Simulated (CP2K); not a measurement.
# SiAsNH4Se (SMILES [SeH][As]1N[SiH2]1), step by step, part 2 of 2

CP2K 2026.2. The steps go on from the part before.

## Step 3: A short trajectory at PM6 (NVT dynamics, thermostat NOSE) (run 2)

The input, run.inp:

```
&GLOBAL
  PROJECT_NAME run
  RUN_TYPE MD
  PRINT_LEVEL LOW
  SEED 9830
&END GLOBAL

! ionic moves
&MOTION
  &MD
    ENSEMBLE NVT
    STEPS 30
    TIMESTEP 1
    TEMPERATURE 100
    &THERMOSTAT
      TYPE NOSE
      REGION GLOBAL
      &NOSE
        LENGTH 3
        TIMECON [fs] 50
      &END NOSE
    &END THERMOSTAT
  &END MD
  &PRINT
    &TRAJECTORY
      &EACH
        MD 1
      &END EACH
    &END TRAJECTORY
    &FORCES ON
      &EACH
        MD 1
      &END EACH
    &END FORCES
    &RESTART OFF
    &END RESTART
    &RESTART_HISTORY OFF
    &END RESTART_HISTORY
  &END PRINT
&END MOTION

&FORCE_EVAL
  METHOD Quickstep
  &DFT
    CHARGE 0
    MULTIPLICITY 1
    &QS
      METHOD PM6
      EPS_DEFAULT 1.0E-10
      &SE
        &COULOMB
          CUTOFF [angstrom] 50
          RC_RANGE [angstrom] 0
        &END COULOMB
        &EXCHANGE
          CUTOFF [angstrom] 50
          RC_RANGE [angstrom] 0
        &END EXCHANGE
      &END SE
    &END QS
    &POISSON
      PERIODIC NONE
      POISSON_SOLVER ANALYTIC
    &END POISSON
    ! self-consistent field
    &SCF
      SCF_GUESS ATOMIC
      EPS_SCF 1.0E-07
      MAX_SCF 150
      ADDED_MOS 8
      &DIAGONALIZATION
        ALGORITHM STANDARD
      &END DIAGONALIZATION
      &MIXING
        METHOD DIRECT_P_MIXING
        ALPHA 0.4
      &END MIXING
    &END SCF
    &PRINT
      &MOMENTS
        PERIODIC F
        REFERENCE COM
        MAX_MOMENT 1
      &END MOMENTS
      &MULLIKEN OFF
      &END MULLIKEN
      &HIRSHFELD OFF
      &END HIRSHFELD
    &END PRINT
  &END DFT
  &SUBSYS
    &CELL
      ABC [angstrom] 14.9 16.4 15.7
      PERIODIC NONE
    &END CELL
    &COORD
      Se     6.345004    10.405264     6.845368
      As     6.525498     9.240383     8.970550
      N      7.927540     7.968672     8.815534
      Si     6.595041     6.948870     8.630415
      H      5.975798     9.253413     6.012966
      H      8.924202     8.101148     8.842029
      H      6.251614     5.994736     9.687034
      H      6.348297     6.307179     7.336560
    &END COORD
  &END SUBSYS
&END FORCE_EVAL
```

On the command line:

```
$ OMP_NUM_THREADS=1 cp2k.psmp -i run.inp -o run.out
```

Standard output:

```text
CP2K| version string:                                       CP2K version 2026.2
 CP2K| Input file name                                                   run.inp

 GLOBAL| Basis set file name                                           BASIS_SET
 GLOBAL| Potential file name                                           POTENTIAL
 GLOBAL| Coordinate file name                                      __STD_INPUT__
 GLOBAL| Method name                                                        CP2K
 GLOBAL| Project name                                                        run
 GLOBAL| Run type                                                             MD
 GLOBAL| FFT library                                                       FFTW3
 GLOBAL| Diagonalization library                                       ScaLAPACK
 GLOBAL| Global print level                                                  LOW
 GLOBAL| Total number of message passing processes                             1
 GLOBAL| Number of threads for this process                                    1
 GLOBAL| CPU model name                                 Intel(R) Xeon(R) 6975P-C

 GENERATE|  Preliminary Number of Bonds generated:                             0
 GENERATE|  Achieved consistency in connectivity generation.

                                   2008 - 2015

 SEMIEMPIRICAL|                             Coulomb Integral cutoff/taper values
 SEMIEMPIRICAL| Cutoff [a.u.]                                             94.486
 SEMIEMPIRICAL| Taper  [a.u.]                                             94.486
 SEMIEMPIRICAL| Range  [a.u.]                                              0.000

 SEMIEMPIRICAL|                            Exchange Integral cutoff/taper values
 SEMIEMPIRICAL| Cutoff [a.u.]                                             94.486
 SEMIEMPIRICAL| Taper  [a.u.]                                             94.486
 SEMIEMPIRICAL| Range  [a.u.]                                              0.000

 TOTAL NUMBERS AND MAXIMUM NUMBERS

  Total number of            - Atomic kinds:                                   5
                             - Atoms:                                          8
                             - Shell sets:                                    14
                             - Shells:                                        14
                             - Primitive Cartesian functions:                 84
                             - Cartesian basis functions:                     32
                             - Spherical basis functions:                     30

  Maximum angular momentum of the orbital basis functions:                     2

 SCF PARAMETERS         Density guess:                                    ATOMIC
                        --------------------------------------------------------
                        max_scf:                                             150
                        max_scf_history:                                       0
                        max_diis:                                              4
                        --------------------------------------------------------
                        eps_scf:                                        1.00E-07
                        eps_scf_history:                                0.00E+00
                        eps_diis:                                       1.00E-01
                        eps_eigval:                                     1.00E-05
                        --------------------------------------------------------
                        level_shift [a.u.]:                             0.000000
                        added MOs                                         8    0
                        --------------------------------------------------------
                        Mixing method:                           DIRECT_P_MIXING
                        --------------------------------------------------------
                        No outer SCF

 MD_PAR| Molecular dynamics protocol (MD input parameters)
 MD_PAR| Ensemble type                                                       NVT
 MD_PAR| Number of time steps                                                 30
 MD_PAR| Time step [fs]                                                 1.000000
 MD_PAR| Temperature [K]                                              100.000000
 MD_PAR| Temperature tolerance [K]                                      0.000000
 MD_PAR| Print MD information every                                    1 step(s)
 MD_PAR| File type   Print frequency [steps]                          File names
 MD_PAR| Coordinates          1                                    run-pos-1.xyz
 MD_PAR| Velocities           1                                    run-vel-1.xyz
 MD_PAR| Energies             1                                       run-1.ener
 MD_PAR| Dump                20                                    run-1.restart

 ROT| Rotational analysis information
 ROT| Principal axes and moments of inertia [a.u.]
 ROT|                           1                   2                   3
 ROT| Eigenvalues      6.86042976551E+05   2.99048645204E+06   3.32371664171E+06
 ROT|      x              0.148792932378      0.001836803640      0.988866669186
 ROT|      y             -0.788796477218      0.603305773821      0.117568111330
 ROT|      z              0.596373021524      0.797507849132     -0.091216499448
 ROT| Number of rotovibrational vectors                                        6

[... 38 lines left out ...]
  Step     Update method      Time    Convergence         Total energy    Change
[... 43 lines left out ...]
 SE_DIPOLE| Moment [Debye]          0.57759037       2.45925537      -0.59977658
[... 57 lines left out ...]
 SE_DIPOLE| Dipole type                                             non-periodic
[... 60 lines left out ...]
  Total energy [eV]:                                         -573.67365627509821
[... 40 lines left out ...]
  Step     Update method      Time    Convergence         Total energy    Change
[... 31 lines left out ...]
 SE_DIPOLE| Moment [Debye]          0.56067937       2.42618025      -0.48917566
[... 63 lines left out ...]
 SE_DIPOLE| Dipole type                                             non-periodic
[... 60 lines left out ...]
  Total energy [eV]:                                         -573.66250287566959
[... 40 lines left out ...]
  Step     Update method      Time    Convergence         Total energy    Change
[... 31 lines left out ...]
 SE_DIPOLE| Moment [Debye]          0.61017502       2.40752682      -0.36483234
[... 62 lines left out ...]
 SE_DIPOLE| Dipole type                                             non-periodic
[... 59 lines left out ...]
  Total energy [eV]:                                         -573.65046763130715
[... 40 lines left out ...]
  Step     Update method      Time    Convergence         Total energy    Change
[... 32 lines left out ...]
 SE_DIPOLE| Moment [Debye]          0.65165252       2.38816125      -0.27036584
[... 64 lines left out ...]
 SE_DIPOLE| Dipole type                                             non-periodic
[... 60 lines left out ...]
  Total energy [eV]:                                         -573.63371205348540
[... 40 lines left out ...]
  Step     Update method      Time    Convergence         Total energy    Change
[... 30 lines left out ...]
 SE_DIPOLE| Moment [Debye]          0.61432666       2.35205161      -0.24423627
[... 60 lines left out ...]
 SE_DIPOLE| Dipole type                                             non-periodic
[... 57 lines left out ...]
  Total energy [eV]:                                         -573.63162455705663
[... 40 lines left out ...]
  Step     Update method      Time    Convergence         Total energy    Change
[... 28 lines left out ...]
 SE_DIPOLE| Moment [Debye]          0.56844014       2.31645367      -0.26967743
[... 62 lines left out ...]
 SE_DIPOLE| Dipole type                                             non-periodic
[... 59 lines left out ...]
  Total energy [eV]:                                         -573.63355779465371
[... 40 lines left out ...]
  Step     Update method      Time    Convergence         Total energy    Change
[... 30 lines left out ...]
 SE_DIPOLE| Moment [Debye]          0.58144464       2.31248428      -0.30768526
[... 62 lines left out ...]
 SE_DIPOLE| Dipole type                                             non-periodic
[... 58 lines left out ...]
  Total energy [eV]:                                         -573.63277176484053
[... 40 lines left out ...]
  Step     Update method      Time    Convergence         Total energy    Change
[... 28 lines left out ...]
 SE_DIPOLE| Moment [Debye]          0.58541346       2.32888718      -0.36170161
[... 63 lines left out ...]
 SE_DIPOLE| Dipole type                                             non-periodic
[... 60 lines left out ...]
  Total energy [eV]:                                         -573.64172951414866
[... 40 lines left out ...]
  Step     Update method      Time    Convergence         Total energy    Change
[... 31 lines left out ...]
 SE_DIPOLE| Moment [Debye]          0.52776547       2.33549533      -0.46146357
[... 63 lines left out ...]
 SE_DIPOLE| Dipole type                                             non-periodic
[... 60 lines left out ...]
  Total energy [eV]:                                         -573.63521149197902
[... 40 lines left out ...]
  Step     Update method      Time    Convergence         Total energy    Change
[... 31 lines left out ...]
 SE_DIPOLE| Moment [Debye]          0.48627768       2.34485835      -0.59198081
[... 63 lines left out ...]
 SE_DIPOLE| Dipole type                                             non-periodic
[... 60 lines left out ...]
  Total energy [eV]:                                         -573.63626396150460
[... 1 line left out ...]
  Atomic reference energy [eV]:                               574.69821145895719
  Heat of formation [kcal/mol]:                                24.48909300023794

 SE_DIPOLE| Dipole type                                             non-periodic
 SE_DIPOLE| Moment [a.u.]           0.19673827       0.93261570      -0.26222311
 SE_DIPOLE| Moment [Debye]          0.50005875       2.37047243      -0.66650460
 SE_DIPOLE| Derivative [a.u.]       0.00005913       0.00006886      -0.00013965

 ENERGY| Total FORCE_EVAL ( QS ) energy [hartree]            -21.080745727060609

 MD| ***************************************************************************
 MD| Step number                                                              29
 MD| Time [fs]                                                         29.000000
 MD| Conserved quantity [hartree]                            -0.210794544636E+02
 MD| ---------------------------------------------------------------------------
 MD|                                          Instantaneous             Averages
 MD| CPU time per MD step [s]                      0.024096             0.031636
 MD| Energy drift per atom [K]           0.585775436753E+00   0.591231097690E+00
 MD| Potential energy [hartree]         -0.210807457271E+02  -0.210810069865E+02
 MD| Kinetic energy [hartree]            0.174298423288E-02   0.169482244546E-02
 MD| Temperature [K]                              61.154470            59.464662
 MD| ***************************************************************************
 MD| Estimated peak process memory after this step [MiB]                     190

 --------------------------
 MD STEP:           30 / 30
 --------------------------

 Extrapolation method: ASPC

 Number of electrons:                                                         24
 Number of occupied orbitals:                                                 12
 Number of molecular orbitals:                                                20

 Number of orbital functions:                                                 30
 Number of independent orbital functions:                                     30

 SCF WAVEFUNCTION OPTIMIZATION

  Step     Update method      Time    Convergence         Total energy    Change
  ------------------------------------------------------------------------------
     1 P_Mix/Diag. 0.40E+00    0.0     0.00219032       -21.0807758436 -2.11E+01
     2 P_Mix/Diag. 0.40E+00    0.0     0.00176536       -21.0807833848 -7.54E-06
     3 DIIS/Diag.  0.15E-03    0.0     0.00255565       -21.0807892799 -5.90E-06
     4 DIIS/Diag.  0.78E-04    0.0     0.00046177       -21.0808037683 -1.45E-05
     5 DIIS/Diag.  0.16E-03    0.0     0.00035271       -21.0808031445  6.24E-07
     6 DIIS/Diag.  0.10E-03    0.0     0.00056528       -21.0808036534 -5.09E-07
     7 DIIS/Diag.  0.43E-05    0.0     0.00003167       -21.0808039729 -3.19E-07
     8 DIIS/Diag.  0.19E-05    0.0     0.00001451       -21.0808039738 -9.63E-10
     9 DIIS/Diag.  0.71E-06    0.0     0.00000560       -21.0808039740 -1.42E-10
    10 DIIS/Diag.  0.19E-06    0.0     0.00000105       -21.0808039740 -1.89E-11
    11 DIIS/Diag.  0.73E-07    0.0     0.00000024       -21.0808039740 -1.19E-12
    12 DIIS/Diag.  0.52E-07    0.0     0.00000010       -21.0808039740 -1.28E-13
    13 DIIS/Diag.  0.42E-07    0.0     0.00000024       -21.0808039740 -7.11E-14
    14 DIIS/Diag.  0.55E-07    0.0     0.00000019       -21.0808039740  2.49E-14
    15 DIIS/Diag.  0.39E-07    0.0     0.00000007       -21.0808039740 -6.04E-14

  *** SCF run converged in    15 steps ***

  Core-core repulsion energy [eV]:                           1075.27231693919612
  Core Hamiltonian energy [eV]:                              -886.48512723404065
  Two-electron integral energy [eV]:                        -1524.85007729211065
  Electronic energy [eV]:                                   -1648.91016588009597

  Total energy [eV]:                                         -573.63784894089986

  Atomic reference energy [eV]:                               574.69821145895719
  Heat of formation [kcal/mol]:                                24.45254250418398

 SE_DIPOLE| Dipole type                                             non-periodic
 SE_DIPOLE| Moment [a.u.]           0.20203122       0.94059354      -0.27327640
 SE_DIPOLE| Moment [Debye]          0.51351210       2.39075008      -0.69459927
 SE_DIPOLE| Derivative [a.u.]       0.00008558       0.00009504      -0.00011416

 ENERGY| Total FORCE_EVAL ( QS ) energy [hartree]            -21.080803973984175

 MD| ***************************************************************************
 MD| Step number                                                              30
 MD| Time [fs]                                                         30.000000
 MD| Conserved quantity [hartree]                            -0.210794568132E+02
 MD| ---------------------------------------------------------------------------
 MD|                                          Instantaneous             Averages
 MD| CPU time per MD step [s]                      0.024777             0.031408
 MD| Energy drift per atom [K]           0.493032780155E+00   0.587957820439E+00
 MD| Potential energy [hartree]         -0.210808039740E+02  -0.210810002194E+02
 MD| Kinetic energy [hartree]            0.182836183964E-02   0.169927375860E-02
 MD| Temperature [K]                              64.150035            59.620841
 MD| ***************************************************************************
 MD| Estimated peak process memory after this step [MiB]                     190

 MEMORY| Estimated peak process memory [MiB]                                 190

 -------------------------------------------------------------------------------
 -                                                                             -
 -                                T I M I N G                                  -
 -                                                                             -
 -------------------------------------------------------------------------------
 SUBROUTINE                       CALLS  ASD         SELF TIME        TOTAL TIME
                                MAXIMUM       AVERAGE  MAXIMUM  AVERAGE  MAXIMUM
 CP2K                                 1  1.0    0.004    0.004    0.968    0.968
 qs_mol_dyn_low                       1  2.0    0.005    0.005    0.947    0.947
 qs_forces                           31  4.0    0.003    0.003    0.871    0.871
 velocity_verlet                     30  3.0    0.004    0.004    0.826    0.826
 qs_energies                         31  5.0    0.002    0.002    0.794    0.794
 scf_env_do_scf                      31  6.0    0.001    0.001    0.721    0.721
 scf_env_do_scf_inner_loop          456  6.9    0.019    0.019    0.720    0.720
 qs_scf_new_mos                     456  7.9    0.005    0.005    0.519    0.519
 calculate_dm_sparse                486  8.9    0.002    0.002    0.298    0.298
 cp_dbcsr_plus_fm_fm_t              486  9.9    0.004    0.004    0.294    0.294
 dbcsr_multiply_generic             486 10.9    0.012    0.012    0.211    0.211
 rebuild_ks_matrix                  487  8.8    0.001    0.001    0.190    0.190
 build_se_fock_matrix               487  9.8    0.005    0.005    0.189    0.189
 qs_ks_update_qs_env                456  7.9    0.002    0.002    0.152    0.152
 make_m2s                           972 11.9    0.007    0.007    0.121    0.121
 -------------------------------------------------------------------------------

 -------------------------------------------------------------------------------
```

Run time: 1.9 s. Hardware: 1 thread of Intel Xeon 6975P-C (Granite Rapids), shared host; peak memory 0.19 GiB.

Steps, from the record of the run:

| step | potential energy change (eV) | largest force (eV/Å) | temperature (K) |
| --- | --- | --- | --- |
| 0 | 0.0000 | 0.0212 | 100 |
| 2 | 0.0097 | 0.4555 | 90 |
| 4 | 0.0200 | 0.6946 | 78 |
| 6 | 0.0220 | 0.6158 | 77 |
| 8 | 0.0329 | 0.5191 | 64 |
| 10 | 0.0465 | 0.6182 | 48 |
| 12 | 0.0510 | 0.7151 | 43 |
| 14 | 0.0518 | 0.8000 | 43 |
| 16 | 0.0505 | 0.8637 | 46 |
| 18 | 0.0501 | 0.9242 | 48 |
| 20 | 0.0506 | 0.9738 | 49 |
| 22 | 0.0445 | 0.9597 | 58 |
| 24 | 0.0418 | 0.9796 | 63 |
| 26 | 0.0482 | 0.9840 | 57 |
| 28 | 0.0492 | 0.9637 | 58 |
| 30 | 0.0455 | 0.9151 | 64 |

## Step 4: What came out

The summary covers parts 1 to 2.

| quantity | value |
| --- | --- |
| run 1, PM6: total energy at the end | -21.08248 Eh |
| run 1, PM6: dipole moment | 2.60 D |
| run 1, PM6: heat of formation | 23.4 kcal/mol |
| run 2, PM6: potential energy of the last frame | -21.08080 Eh |

**Reading.** The optimisation (run 1, PM6) took 41 steps. The run spans only 30 fs, so it is not equilibrated: the temperature averages 55 K over its second half, against 100 K at the start, as kinetic energy flows into the vibrations of a start near a minimum.
